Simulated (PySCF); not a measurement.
# CH2ClI (chloroiodomethane): levels of theory compared

Wanted: a comparison of 3 runs (HF/STO-3G, CAM-B3LYP/def2-SVPD, M06-2X/def2-SVPD) of CH2ClI (chloroiodomethane). Input form: a Python script.

The results are computed with PySCF 2.14.0.

3 further runs of the same task are left out: 3 set aside as unsound or not needed.

### Step 1. Starting point

The species is CH2ClI (5 atoms), meant as a singlet with charge 0. SMILES: `ClCI`. Geometry: relaxed at PBE0-D4/def2-TZVP.

Bond lengths: Cl1–C2 1.754 Å, C2–I3 2.135 Å, C2–H4 1.085 Å, C2–H5 1.085 Å. Angles: Cl1–C2–I3 113.9°, Cl1–C2–H4 109.1°, Cl1–C2–H5 109.1°, I3–C2–H4 106.6°, I3–C2–H5 106.6°, H4–C2–H5 111.6°.

### Step 2. The energy at HF/STO-3G (run 1)

input.xyz reads:

```xyz
5
CH2ClI
Cl    -1.482060     0.193760     0.868050
C     -0.060630     0.102140    -0.155090
I      1.553870    -1.000400     0.702870
H      0.310770     1.105040    -0.335830
H     -0.321930    -0.400540    -1.080000
```

input.py reads:

```python
# ClCI
from pyscf import gto

mol = gto.M(
    atom='input.xyz',
    verbose=3,
    charge=0,
    basis='sto-3g',
    max_memory=1860,
)

mf = mol.RHF()
mf.conv_tol = 1e-10
mf.kernel()
if not mf.converged:
    mf = mf.newton().run(mf.mo_coeff, mf.mo_occ)

e_final = mf.e_tot
print('Final energy', e_final)
```

Run with:

```sh
OMP_NUM_THREADS=1 python input.py
```

What it wrote:

```text
converged SCF energy = -7343.82845309727
Final energy -7343.828453097269
```

Wall time 0.86 s (1 thread of Arm Neoverse V2, shared host); peak memory 0.12 GiB.

### Step 3. The energy at CAM-B3LYP/def2-SVPD (core potential) (run 2)

run.py reads:

```python
# ClCI
from pyscf import gto, dft

mol = gto.Mole()
mol.atom = '''
Cl  -1.482060   0.193760   0.868050
C   -0.060630   0.102140  -0.155090
I    1.553870  -1.000400   0.702870
H    0.310770   1.105040  -0.335830
H   -0.321930  -0.400540  -1.080000
'''
mol.ecp = {'I': 'def2-svp'}
mol.max_memory = 1860
mol.basis = 'def2-svpd'
mol.spin = 0
mol.verbose = 3
mol.build()

calc0 = dft.RKS(mol, xc='cam-b3lyp')
calc0.grids.level = 5
calc0.conv_tol = 1e-10
calc0.kernel()
if not calc0.converged:
    calc0 = calc0.newton().run(calc0.mo_coeff, calc0.mo_occ)

energy = calc0.e_tot
print(f'total energy: {energy:.8f} hartree')
```

Run with:

```sh
OMP_NUM_THREADS=1 python run.py
```

What it wrote:

```text
converged SCF energy = -797.024238619654
total energy: -797.02423862 hartree
```

Wall time 28 s (1 thread of Arm Neoverse V2, shared host); peak memory 0.49 GiB.

### Step 4. A single-point energy at M06-2X/def2-SVPD (core potential) (run 3)

calc.py reads:

```python
from pyscf import gto, dft

system = gto.Mole()
system.atom = '''
Cl  -1.482060   0.193760   0.868050
C   -0.060630   0.102140  -0.155090
I    1.553870  -1.000400   0.702870
H    0.310770   1.105040  -0.335830
H   -0.321930  -0.400540  -1.080000
'''
system.max_memory = 1860
system.verbose = 3
system.basis = 'def2-svpd'
system.ecp = {'I': 'def2-svp'}
system.spin = 0
system.build()

mf = dft.RKS(system, xc='m06-2x')
mf.conv_tol = 1e-10
mf.grids.level = 5
mf.kernel()
if not mf.converged:
    mf = mf.newton().run(mf.mo_coeff, mf.mo_occ)

energy = mf.e_tot
print('E(%s) = %.9f' % ('M06-2X', energy))
```

Run with:

```sh
OMP_NUM_THREADS=1 python calc.py
```

What it wrote:

```text
converged SCF energy = -796.921849402437
E(M06-2X) = -796.921849402
```

It took 36 s on 1 thread of Arm Neoverse V2, shared host; peak memory 0.51 GiB.

### Step 5. All runs side by side

| run | level | core potential | integration grid | energy (Eh) | dipole moment (D) | HOMO energy (eV) | LUMO energy (eV) | wall time |
| --- | --- | --- | --- | --- | --- | --- | --- | --- |
| 1 | HF/STO-3G | – | – | -7343.828453 | 1.95 | -8.01 | 6.94 | 0.86 s |
| 2 | CAM-B3LYP/def2-SVPD (core potential) | def2-svp | 5 | -797.024239 | 1.41 | -8.96 | -0.52 | 28 s |
| 3 | M06-2X/def2-SVPD (core potential) | def2-svp | 5 | -796.921849 | 1.43 | -8.84 | -0.75 | 36 s |

### Step 6. What came out

```
            quantity          value
 run 3: total energy  -796.92185 Eh
run 3: dipole moment         1.43 D
  run 3: HOMO energy       -8.84 eV
  run 3: LUMO energy       -0.75 eV
run 3: HOMO–LUMO gap        8.09 eV
```

In words: The dipole moment (its size) runs from 1.41 D (CAM-B3LYP/def2-SVPD) to 1.95 D (HF/STO-3G). The two ends differ in method and basis and core potential. The HOMO–LUMO gap runs from 8.09 eV (M06-2X/def2-SVPD) to 14.95 eV (HF/STO-3G). Totals of different functionals can't be ranked against each other. Some runs of one species differ in core potentials or relativity; totals across that change don't compare. In run 1 the basis is minimal, so the values are rough. In run 1 relativity is left out where basis or elements ask for it. All runs together took 65 s, the longest 36 s.
